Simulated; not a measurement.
# MnGa2N2O2 (stack of thin films): how the settings move a single-point run, part 2 of 2

Question: which choices in the input matter for MnGa2N2O2 (stack of thin films)?

Reference level DFT r2SCAN, plane waves, PAW, scalar-relativistic, collinear spin.

## Step 5: Side by side

The summary covers parts 1 to 2.

| run | ending | energy change | pressure (GPa) | abs. moment (μB) | force (eV/Å) | cycles | time |
| --- | --- | --- | --- | --- | --- | --- | --- |
| reference | converged | 0 | 10.6 | 4.68 | 7.02 | 20 | 3.3 min |
| 1: hubbard.sites [{species: Mn, l: d, u_eff: 3.0}], hubbard.double_counting fll | converged | +137.7 meV/atom (U changed: no physical gain or loss) | 13.1 | 4.95 | 7.03 | 17 | 3.2 min |
| 2: mp_grid.shift [0.5, 0.5, 0.5], eigensolver.kind davidson, ecutwfc 600 eV, basis.precision f64 | converged | -2.3 meV/atom | 10.6 | 4.68 | 7.03 | 22 | 6.6 min |

Residual by cycle in the longest SCF loop of each run; runs are numbered as in the table. The quantity is the density residual dr2, in eV.

| cycle | reference | run 1 | run 2 |
| --- | --- | --- | --- |
| 1 | 33.9 | 38 | 33.8 |
| 3 | 1.74 | 1.49 | 2.26 |
| 5 | 0.0966 | 0.0569 | 0.374 |
| 7 | 0.0275 | 0.00615 | 0.0803 |
| 9 | 0.00477 | 2.8e-4 | 0.0192 |
| 11 | 3.8e-4 | 6.3e-5 | 0.00274 |
| 12 | 1.4e-4 | 2.8e-5 | 0.00146 |
| 14 | 3.1e-5 | 1.9e-6 | 2.3e-4 |
| 16 | 2.4e-6 | 1.3e-7 | 3.1e-5 |
| 18 | 3.8e-7 | - | 1.5e-6 |
| 20 | 3.5e-8 | - | 1.8e-7 |
| 22 | - | - | 5.4e-8 |

What this shows: «mp_grid.shift [0.5, 0.5, 0.5], eigensolver.kind davidson, ecutwfc 600 eV, basis.precision f64» moves the energy by -2.3 meV/atom. A changed U is a change of model: its shifts are not errors of convergence. Of the variants the dearest is «mp_grid.shift [0.5, 0.5, 0.5], eigensolver.kind davidson, ecutwfc 600 eV, basis.precision f64» (6.6 min), the cheapest «hubbard.sites [{species: Mn, l: d, u_eff: 3.0}], hubbard.double_counting fll» (3.2 min), on a shared host.

The reference has limits of its own: its magnetic state comes from one start and may not be the lowest; the cell is far from equilibrium (11 GPa, forces up to 7.0 eV/Å), so its values aren't those of the relaxed material; the structure is made up and not relaxed.

Run times: 3 timed runs behind this (inputs of 7 atoms) took 3.2 to 6.6 min of wall time each, on one thread (processor not recorded). Launch command: `dft run input.yaml --threads 1 --pin off --max-ram 2560MiB --backend cpu --events-out ev --progress --plain --runs-dir out`. The program was a development build.
